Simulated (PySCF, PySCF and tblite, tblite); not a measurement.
# C2H7BClNO: a path driven as rotation about a bond, and NMR exchange

Aim: the barrier and rate of rotation about a bond in C2H7BClNO (`CNB(Cl)OC`), and what it does to NMR lines.

Programs: PySCF 2.14.0 with density-fitted response routines of our own, and tblite 0.8.0. All values are computed, except where a source is named. Atoms count from 0 throughout.

## 1. The molecule as given

13 atoms, charge 0, multiplicity 1; geometry from: force field or distance geometry start.

Bonds of the start (Å): B2–Cl3 1.86, B2–O4 1.48, C0–H6 1.11, C0–H7 1.12, C0–H8 1.12, C0–N1 1.48, C5–H10 1.11, C5–H11 1.11, C5–H12 1.11, N1–B2 1.52, N1–H9 1.03, O4–C5 1.41.

## 2. GFN2-xTB relaxation, start minimum

The job: settings as JSON, then the geometry in Å.

```
{"job": {"xc": "GFN2-xTB", "basis": "xTB", "kind": "relax"}, "charge": 0, "multiplicity": 1}
C      1.891400     0.134300     0.684000
N      0.838500     0.919100     0.001500
B     -0.037400    -0.016600    -0.817700
Cl    -0.089900     0.149800    -2.669800
O     -0.866000    -1.044800    -0.150000
C     -2.121500    -0.484800     0.159700
H      2.517900    -0.406000    -0.053400
H      2.542100     0.829500     1.267000
H      1.435300    -0.584900     1.404300
H      1.314300     1.572700    -0.642700
H     -2.019800     0.362500     0.877000
H     -2.733200    -1.265500     0.663400
H     -2.675900    -0.165100    -0.741200
```

On the command line:

```bash
$ OMP_NUM_THREADS=1 python ens_run.py task.json out
```

This one command runs the whole study; its stages follow in the order run.

The log of the run:

```text
step      E/eV     max force
  0    -562.32034    3.134
  1    -562.64392    2.164
  2    -562.86713    1.415
  3    -562.91952    0.597
  4    -562.95963    0.517
  5    -562.98308    0.542
  6    -563.02011    0.818
  7    -563.05999    0.948
  8    -563.10450    0.746
  9    -563.13949    0.543
 10    -563.18650    0.672
 11    -563.23329    0.791
 12    -563.28489    0.780
 13    -563.34242    0.807
 14    -563.39249    0.613
 15    -563.42885    0.767
 16    -563.46786    0.922
 17    -563.52309    0.833
 18    -563.57374    0.979
 19    -563.62897    0.638
 20    -563.68488    0.469
 21    -563.72359    0.535
 22    -563.76087    0.395
 23    -563.77596    0.498
 24    -563.78196    0.413
 25    -563.78957    0.234
 26    -563.79787    0.194
 27    -563.80505    0.374
 28    -563.80989    0.161
 29    -563.81370    0.135
 30    -563.81731    0.189
 31    -563.82326    0.256
 32    -563.82949    0.235
 33    -563.83476    0.172
 34    -563.83966    0.176
 35    -563.84475    0.184
 36    -563.84962    0.252
 37    -563.85480    0.254
 38    -563.85928    0.182
 39    -563.86269    0.146
 40    -563.86544    0.128
 41    -563.86774    0.118
 42    -563.86973    0.116
 43    -563.87156    0.113
 44    -563.87306    0.109
 45    -563.87417    0.088
 46    -563.87511    0.070
 47    -563.87602    0.070
 48    -563.87681    0.057
 49    -563.87729    0.057
 50    -563.87756    0.046
 51    -563.87778    0.046
 52    -563.87802    0.047
 53    -563.87831    0.055
 54    -563.87860    0.056
 55    -563.87883    0.041
 56    -563.87896    0.026
 57    -563.87904    0.021
 58    -563.87912    0.020
 59    -563.87918    0.017
 60    -563.87923    0.016
 61    -563.87927    0.019
 62    -563.87932    0.020
 63    -563.87942    0.031
 64    -563.87959    0.041
 65    -563.87982    0.037
 66    -563.88007    0.039
 67    -563.88029    0.033
 68    -563.88052    0.041
 69    -563.88078    0.051
 70    -563.88101    0.035
 71    -563.88116    0.031
 72    -563.88127    0.028
 73    -563.88140    0.037
 74    -563.88156    0.041
 75    -563.88167    0.026
 76    -563.88172    0.012
 77    -563.88174    0.014
 78    -563.88176    0.015
 79    -563.88179    0.017
 80    -563.88184    0.021
 81    -563.88190    0.025
 82    -563.88198    0.027
 83    -563.88210    0.032
 84    -563.88226    0.038
 85    -563.88244    0.037
 86    -563.88256    0.025
 87    -563.88262    0.019
 88    -563.88264    0.014
 89    -563.88265    0.007
 90    -563.88266    0.005
 91    -563.88266    0.004
 92    -563.88267    0.003
```

The energy fell by 1.562 eV, and the atoms moved 0.62 Å (root mean square).

## 3. Relaxed scan, rotation

The job: settings as JSON, then the geometry in Å.

```
{"job": {"xc": "GFN2-xTB", "basis": "xTB", "coordinate": [["t", [3, 2, 1, 0], 0.25], ["t", [3, 2, 1, 9], 0.25], ["t", [4, 2, 1, 0], 0.25], ["t", [4, 2, 1, 9], 0.25]], "kind": "drive"}, "charge": 0, "multiplicity": 1}
C      2.009028     0.124734     0.713665
N      1.271532     0.483705    -0.479745
B     -0.090916     0.279734    -0.694472
Cl    -0.747290     0.808605    -2.249039
O     -0.851121    -0.299150     0.249895
C     -2.234577    -0.549035     0.150972
H      2.801993    -0.588392     0.476531
H      2.456554     1.010403     1.170645
H      1.318486    -0.330458     1.417883
H      1.839680     0.915114    -1.191691
H     -2.760381     0.100871     0.854611
H     -2.410666    -1.591831     0.421876
H     -2.606710    -0.363812    -0.858859
```

The log of the run:

```text
point  coordinate     E/eV
  0     14.300     -563.84452
  1     28.700     -563.73671
  2     43.300     -563.57252
  3     58.300     -563.38322
  4     73.800     -563.20826
  5     89.700     -563.12194
  6    106.100     -563.24705
  7    121.400     -563.39708
  8    136.500     -563.57677
  9    151.200     -563.73485
 10    165.600     -563.83860
 11    179.900     -563.87121
```

The highest point is number 5, 16.7 kcal/mol above the first.

## 4. Nudged elastic band, leg 1

The job, as its differences from that of step 3:

```diff
@@ -1,2 +1,2 @@
-{"job": {"xc": "GFN2-xTB", "basis": "xTB", "coordinate": [["t", [3, 2, 1, 0], 0.25], ["t", [3, 2, 1, 9], 0.25], ["t", [4, 2, 1, 0], 0.25], ["t", [4, 2, 1, 9], 0.25]], "kind": "drive"}, "charge": 0, "multiplicity": 1}
+{"job": {"xc": "GFN2-xTB", "basis": "xTB", "kind": "neb"}, "charge": 0, "multiplicity": 1}
 C      2.009028     0.124734     0.713665
```

The log of the run:

```text
image   E - E0 / eV
  0       0.0000
  1       0.2559
  2       0.7597
  3       0.5370
  4       0.2286
  5       0.0442
  6       0.0052
```

The highest point is number 2, 17.5 kcal/mol above the first.

## 5. Saddle search, leg 1

The job: settings as JSON, then the geometry in Å.

```
{"job": {"xc": "GFN2-xTB", "basis": "xTB", "kind": "saddle"}, "charge": 0, "multiplicity": 1}
C      2.172961     0.021959     0.538408
N      1.222388     0.720551    -0.322270
B     -0.077577     0.169822    -0.629352
Cl    -0.347067    -0.464883    -2.253008
O     -1.052323     0.143137     0.270154
C     -2.363292    -0.359146     0.102809
H      2.940779    -0.458132    -0.076426
H      2.659810     0.718580     1.217741
H      1.677644    -0.748028     1.132946
H      1.259865     1.718734    -0.200629
H     -3.040306     0.296909     0.650727
H     -2.412796    -1.366058     0.521609
H     -2.640084    -0.393444    -0.952708
```

The log of the run:

```text
step      E/eV     max force
  0    -563.12298   0.0100
  1    -563.12683   0.1100
  2    -563.12508   0.0366
  3    -563.12388   0.0118
  4    -563.12470   0.0130
  5    -563.12559   0.0146
  6    -563.12655   0.0150
  7    -563.12760   0.0175
  8    -563.12873   0.0190
  9    -563.12993   0.0204
 10    -563.13120   0.0228
 11    -563.13252   0.0230
 12    -563.13389   0.0255
 13    -563.13533   0.0271
 14    -563.13685   0.0284
 15    -563.13845   0.0302
 16    -563.14003   0.0304
 17    -563.14166   0.0322
 18    -563.14336   0.0340
 19    -563.14515   0.0356
 20    -563.14698   0.0364
 21    -563.14877   0.0365
 22    -563.15058   0.0377
 23    -563.15246   0.0382
 24    -563.15433   0.0393
 25    -563.15620   0.0401
 26    -563.15807   0.0399
 27    -563.16068   0.0414
 28    -563.16328   0.0439
 29    -563.16586   0.0463
 30    -563.16835   0.0410
 31    -563.17183   0.0426
 32    -563.17531   0.0538
 33    -563.17856   0.0497
 34    -563.18296   0.0654
 35    -563.18674   0.0554
 36    -563.19189   0.0658
 37    -563.19520   0.1153
 38    -563.19365   0.0296
 39    -563.19555   0.0364
 40    -563.19718   0.0438
 41    -563.19865   0.0244
 42    -563.19985   0.0625
 43    -563.19930   0.0124
 44    -563.19995   0.0203
 45    -563.20036   0.0239
 46    -563.20054   0.0117
 47    -563.20055   0.0014
lowest wavenumbers (cm-1): -182.2 80.6 126.5 150.5 201.8 242.7
```

Point group C1; 1 imaginary mode, 182i cm⁻¹, carried by H9, C0, N1, H6. Steps downhill from it reached both ends.

## 6. Saddle search, other pyramid

The job: settings as JSON, then the geometry in Å.

```
{"job": {"xc": "GFN2-xTB", "basis": "xTB", "kind": "saddle"}, "charge": 0, "multiplicity": 1}
C      1.588265     2.172520    -0.712083
N      1.225600     0.833252    -0.263963
B     -0.070730     0.291821    -0.641149
Cl    -0.351600    -0.034764    -2.344591
O     -1.007643     0.048116     0.264601
C     -2.298851    -0.485966     0.052878
H      0.799135     2.861779    -0.416342
H      2.513279     2.469445    -0.219217
H      1.722799     2.243493    -1.798983
H      1.995131     0.196404    -0.420060
H     -3.029111     0.237210     0.419222
H     -2.382713    -1.409724     0.627461
H     -2.472950    -0.688303    -1.005700
```

The log of the run:

```text
step      E/eV     max force
  0    -563.18143   0.5028
  1    -563.19995   0.0417
  2    -563.20006   0.0156
  3    -563.20009   0.0050
  4    -563.20009   0.0010
lowest wavenumbers (cm-1): -160.3 80.9 126.0 150.3 199.5 231.0
```

Point group C1; 1 imaginary mode, 160i cm⁻¹, carried by C0, H9, N1, H6. Steps downhill from it reached both ends.

## 7. Shieldings, start: PBE0/pcSseg-1

The job: settings as JSON, then the geometry in Å.

```
{"job": {"kind": "nmr", "xc": "PBE0", "basis": "pcSseg-1", "pop": false}, "charge": 0, "multiplicity": 1}
C      2.009028     0.124734     0.713665
N      1.271532     0.483705    -0.479745
B     -0.090916     0.279734    -0.694472
Cl    -0.747290     0.808605    -2.249039
O     -0.851121    -0.299150     0.249895
C     -2.234577    -0.549035     0.150972
H      2.801993    -0.588392     0.476531
H      2.456554     1.010403     1.170645
H      1.318486    -0.330458     1.417883
H      1.839680     0.915114    -1.191691
H     -2.760381     0.100871     0.854611
H     -2.410666    -1.591831     0.421876
H     -2.606710    -0.363812    -0.858859
```

The log of the run:

```text
coarse grid: 11376 points
cycle   1  E = -694.9977386836  dE =  6.963e-01  |g| = 6.015e-01  |ddm| = 2.989e+00
cycle   2  E = -694.9336947656  dE =  6.404e-02  |g| = 8.593e-01  |ddm| = 9.599e-01
cycle   3  E = -695.0654176977  dE = -1.317e-01  |g| = 9.510e-02  |ddm| = 5.984e-01
cycle   4  E = -695.0670182186  dE = -1.601e-03  |g| = 3.419e-02  |ddm| = 8.881e-02
cycle   5  E = -695.0672157422  dE = -1.975e-04  |g| = 1.208e-02  |ddm| = 2.608e-02
cycle   6  E = -695.0672457475  dE = -3.001e-05  |g| = 2.282e-03  |ddm| = 9.571e-03
cycle   7  E = -695.0672465829  dE = -8.353e-07  |g| = 5.575e-04  |ddm| = 1.804e-03
final grid: 105176 points
cycle   8  E = -695.1074391086  dE = -2.836e-05  |g| = 1.030e-02  |ddm| = 1.832e-02
cycle   9  E = -695.1074199849  dE =  1.912e-05  |g| = 1.453e-02  |ddm| = 1.350e-02
cycle  10  E = -695.1074590528  dE = -3.907e-05  |g| = 1.610e-03  |ddm| = 8.311e-03
cycle  11  E = -695.1074595742  dE = -5.214e-07  |g| = 2.335e-04  |ddm| = 1.231e-03
cycle  12  E = -695.1074595851  dE = -1.095e-08  |g| = 4.884e-05  |ddm| = 1.900e-04
cycle  13  E = -695.1074595856  dE = -4.886e-10  |g| = 1.352e-05  |ddm| = 5.560e-05
converged SCF energy = -695.1074595856

GIAO shielding tensors (ppm)
atom      isotropic    diamagn.    paramagn.     s11        s22        s33       span
  0 C      156.655     244.440     -87.785    131.522    151.948    186.494     54.972
  1 N      184.817     322.024    -137.208    132.522    192.533    229.395     96.872
  2 B       77.690     197.217    -119.527     58.710     83.016     91.343     32.633
  3 Cl     917.748    1149.802    -232.054    777.416    970.656   1005.172    227.756
  4 O      248.572     397.090    -148.517    110.376    288.888    346.453    236.076
  5 C      130.611     241.741    -111.130    102.759    105.871    183.203     80.444
  6 H       29.073      28.286       0.786     23.851     26.982     36.385     12.534
  7 H       29.067      28.286       0.781     23.850     26.963     36.387     12.537
  8 H       28.276      30.336      -2.061     23.213     29.060     32.554      9.341
  9 H       29.199      32.467      -3.268     20.399     31.253     35.945     15.547
 10 H       27.860      27.873      -0.012     23.635     25.391     34.556     10.921
 11 H       27.820      27.867      -0.047     23.479     25.610     34.372     10.893
 12 H       27.218      28.504      -1.285     22.199     27.696     31.759      9.560
```

Wall time 9.7 s (1 thread of AMD EPYC 7B13, shared host); peak memory 0.71 GiB.

Key values: HOMO -7.12 eV, LUMO 1.57 eV; dipole 1.45 D.

## 8. Shieldings, saddle of leg 1: PBE0/pcSseg-1

The job: settings as JSON, then the geometry in Å.

```
{"job": {"kind": "nmr", "xc": "PBE0", "basis": "pcSseg-1", "pop": false}, "charge": 0, "multiplicity": 1}
C      2.120405     0.019183     0.550035
N      1.225600     0.833252    -0.263963
B     -0.070730     0.291821    -0.641149
Cl    -0.351600    -0.034764    -2.344591
O     -1.007643     0.048116     0.264601
C     -2.298851    -0.485966     0.052878
H      2.250016    -0.945533     0.062398
H      3.089493     0.513356     0.608286
H      1.744314    -0.152680     1.566651
H      1.183768     1.774032     0.103869
H     -3.029111     0.237210     0.419222
H     -2.382713    -1.409724     0.627461
H     -2.472950    -0.688303    -1.005700
```

The log of the run:

```text
coarse grid: 11376 points
cycle   1  E = -694.9595593067  dE =  6.827e-01  |g| = 6.160e-01  |ddm| = 2.998e+00
cycle   2  E = -694.8893027936  dE =  7.026e-02  |g| = 8.884e-01  |ddm| = 1.017e+00
cycle   3  E = -695.0312452279  dE = -1.419e-01  |g| = 1.103e-01  |ddm| = 6.182e-01
cycle   4  E = -695.0334944994  dE = -2.249e-03  |g| = 3.818e-02  |ddm| = 1.112e-01
cycle   5  E = -695.0337590201  dE = -2.645e-04  |g| = 9.578e-03  |ddm| = 3.054e-02
cycle   6  E = -695.0337764874  dE = -1.747e-05  |g| = 2.738e-03  |ddm| = 9.128e-03
cycle   7  E = -695.0337777904  dE = -1.303e-06  |g| = 6.387e-04  |ddm| = 2.549e-03
final grid: 105176 points
cycle   8  E = -695.0753073651  dE = -2.737e-05  |g| = 1.153e-02  |ddm| = 1.924e-02
cycle   9  E = -695.0752805310  dE =  2.683e-05  |g| = 1.683e-02  |ddm| = 1.640e-02
cycle  10  E = -695.0753319418  dE = -5.141e-05  |g| = 1.698e-03  |ddm| = 1.010e-02
cycle  11  E = -695.0753325278  dE = -5.860e-07  |g| = 2.602e-04  |ddm| = 1.295e-03
cycle  12  E = -695.0753325409  dE = -1.306e-08  |g| = 5.933e-05  |ddm| = 2.244e-04
cycle  13  E = -695.0753325415  dE = -6.012e-10  |g| = 2.585e-05  |ddm| = 6.105e-05
converged SCF energy = -695.0753325415

GIAO shielding tensors (ppm)
atom      isotropic    diamagn.    paramagn.     s11        s22        s33       span
  0 C      154.377     243.782     -89.405    127.954    149.193    185.986     58.032
  1 N      233.991     321.272     -87.281    195.161    228.288    278.525     83.363
  2 B       67.973     197.160    -129.187     59.831     68.570     75.517     15.686
  3 Cl     827.508    1149.532    -322.024    609.586    923.587    949.352    339.766
  4 O      175.644     397.007    -221.363    -13.977    215.794    325.116    339.093
  5 C      128.979     242.622    -113.644    102.108    102.780    182.048     79.940
  6 H       29.229      29.415      -0.186     24.977     27.691     35.020     10.044
  7 H       28.926      27.624       1.301     23.975     26.819     35.984     12.009
  8 H       28.797      29.812      -1.015     23.228     27.424     35.738     12.510
  9 H       31.785      33.118      -1.333     23.553     29.799     42.003     18.450
 10 H       27.793      27.654       0.139     23.729     25.527     34.123     10.395
 11 H       27.795      28.249      -0.454     23.776     25.583     34.027     10.251
 12 H       27.112      28.701      -1.588     22.434     27.661     31.243      8.809
```

It took 9.7 s on 1 thread of AMD EPYC 7B13, shared host; peak memory 0.72 GiB.

This run: HOMO -6.52 eV, LUMO 0.25 eV; dipole 2.32 D.

## 9. Shieldings, end: PBE0/pcSseg-1

The job: settings as JSON, then the geometry in Å.

```
{"job": {"kind": "nmr", "xc": "PBE0", "basis": "pcSseg-1", "pop": false}, "charge": 0, "multiplicity": 1}
C      2.406320     0.173519     0.204912
N      1.013577     0.413956     0.514837
B     -0.123054    -0.089978    -0.116728
Cl     0.070803    -1.179645    -1.490464
O     -1.334609     0.275657     0.343663
C     -2.574339    -0.151320    -0.175167
H      2.470700    -0.512209    -0.636937
H      2.908618     1.106864    -0.061370
H      2.919662    -0.269963     1.061553
H      0.875996     1.036434     1.295831
H     -3.177317     0.733426    -0.388830
H     -3.079331    -0.758294     0.579986
H     -2.450007    -0.738648    -1.087516
```

The log of the run:

```text
coarse grid: 11376 points
cycle   1  E = -694.9962927777  dE =  6.992e-01  |g| = 6.008e-01  |ddm| = 2.989e+00
cycle   2  E = -694.9338276095  dE =  6.247e-02  |g| = 8.547e-01  |ddm| = 9.749e-01
cycle   3  E = -695.0636516519  dE = -1.298e-01  |g| = 9.687e-02  |ddm| = 6.095e-01
cycle   4  E = -695.0653228693  dE = -1.671e-03  |g| = 3.492e-02  |ddm| = 8.975e-02
cycle   5  E = -695.0655355119  dE = -2.126e-04  |g| = 1.196e-02  |ddm| = 2.685e-02
cycle   6  E = -695.0655650471  dE = -2.954e-05  |g| = 2.406e-03  |ddm| = 9.765e-03
cycle   7  E = -695.0655660034  dE = -9.563e-07  |g| = 5.627e-04  |ddm| = 1.891e-03
final grid: 105176 points
cycle   8  E = -695.1064123877  dE = -2.741e-05  |g| = 1.049e-02  |ddm| = 1.821e-02
cycle   9  E = -695.1063911976  dE =  2.119e-05  |g| = 1.505e-02  |ddm| = 1.388e-02
cycle  10  E = -695.1064329323  dE = -4.173e-05  |g| = 1.604e-03  |ddm| = 8.695e-03
cycle  11  E = -695.1064334506  dE = -5.184e-07  |g| = 2.383e-04  |ddm| = 1.241e-03
cycle  12  E = -695.1064334622  dE = -1.153e-08  |g| = 4.307e-05  |ddm| = 1.862e-04
cycle  13  E = -695.1064334625  dE = -3.674e-10  |g| = 1.270e-05  |ddm| = 5.018e-05
converged SCF energy = -695.1064334625

GIAO shielding tensors (ppm)
atom      isotropic    diamagn.    paramagn.     s11        s22        s33       span
  0 C      154.973     242.626     -87.653    133.389    145.672    185.858     52.468
  1 N      188.159     323.263    -135.104    123.152    200.674    240.651    117.499
  2 B       76.975     197.857    -120.882     59.807     80.115     91.003     31.196
  3 Cl     935.892    1150.674    -214.781    781.623    965.747   1060.307    278.684
  4 O      247.452     396.973    -149.521    114.479    297.065    330.812    216.333
  5 C      130.797     242.307    -111.510    102.955    106.108    183.328     80.373
  6 H       28.291      29.225      -0.933     22.996     30.250     31.628      8.632
  7 H       28.970      27.559       1.410     23.834     26.698     36.377     12.543
  8 H       28.974      27.554       1.420     23.835     26.711     36.375     12.540
  9 H       29.142      34.039      -4.897     20.745     29.261     37.422     16.678
 10 H       27.902      27.748       0.154     23.576     25.580     34.551     10.975
 11 H       27.923      27.849       0.074     23.696     25.425     34.649     10.953
 12 H       27.222      29.002      -1.780     22.112     27.670     31.883      9.771
```

Run time: 9.5 s. Hardware: 1 thread of AMD EPYC 7B13, shared host; peak memory 0.72 GiB.

This run: HOMO -7.10 eV, LUMO 1.58 eV; dipole 1.27 D.

## 10. Single-point energy: PBE0/pcSseg-1

The job: settings as JSON, then the geometry in Å.

```
{"job": {"kind": "sp", "xc": "PBE0", "basis": "pcSseg-1", "pop": false}, "charge": 0, "multiplicity": 1}
C      1.576723     2.172137    -0.696937
N      1.219947     0.824065    -0.271067
B     -0.059229     0.275593    -0.666251
Cl    -0.386882    -0.085090    -2.395686
O     -0.985062     0.050636     0.240154
C     -2.282949    -0.471240     0.053656
H      0.778338     2.850511    -0.401516
H      2.494258     2.470108    -0.191702
H      1.722454     2.258547    -1.781820
H      2.002592     0.199537    -0.411706
H     -3.000729     0.265699     0.417631
H     -2.370107    -1.383931     0.645399
H     -2.478741    -0.691290    -0.998080
```

The log of the run:

```text
coarse grid: 11376 points
cycle   1  E = -694.9602390056  dE =  6.692e-01  |g| = 6.193e-01  |ddm| = 2.998e+00
cycle   2  E = -694.8835659661  dE =  7.667e-02  |g| = 9.081e-01  |ddm| = 1.024e+00
cycle   3  E = -695.0326383563  dE = -1.491e-01  |g| = 1.127e-01  |ddm| = 6.338e-01
cycle   4  E = -695.0350273110  dE = -2.389e-03  |g| = 3.618e-02  |ddm| = 1.100e-01
cycle   5  E = -695.0352602776  dE = -2.330e-04  |g| = 9.792e-03  |ddm| = 3.051e-02
cycle   6  E = -695.0352786897  dE = -1.841e-05  |g| = 2.856e-03  |ddm| = 9.977e-03
cycle   7  E = -695.0352800873  dE = -1.398e-06  |g| = 6.796e-04  |ddm| = 2.604e-03
final grid: 105176 points
cycle   8  E = -695.0772442637  dE = -2.853e-05  |g| = 1.152e-02  |ddm| = 1.912e-02
cycle   9  E = -695.0772173559  dE =  2.691e-05  |g| = 1.687e-02  |ddm| = 1.622e-02
cycle  10  E = -695.0772686231  dE = -5.127e-05  |g| = 1.631e-03  |ddm| = 9.864e-03
cycle  11  E = -695.0772691618  dE = -5.386e-07  |g| = 2.833e-04  |ddm| = 1.264e-03
cycle  12  E = -695.0772691773  dE = -1.549e-08  |g| = 6.555e-05  |ddm| = 2.524e-04
cycle  13  E = -695.0772691780  dE = -7.338e-10  |g| = 2.950e-05  |ddm| = 7.177e-05
converged SCF energy = -695.0772691780
```

It took 4.4 s on 1 thread of AMD EPYC 7B13, shared host; peak memory 0.57 GiB.

In short: HOMO -6.57 eV, LUMO 0.25 eV; dipole 0.72 D.

(Continued in part 2 of 2.)
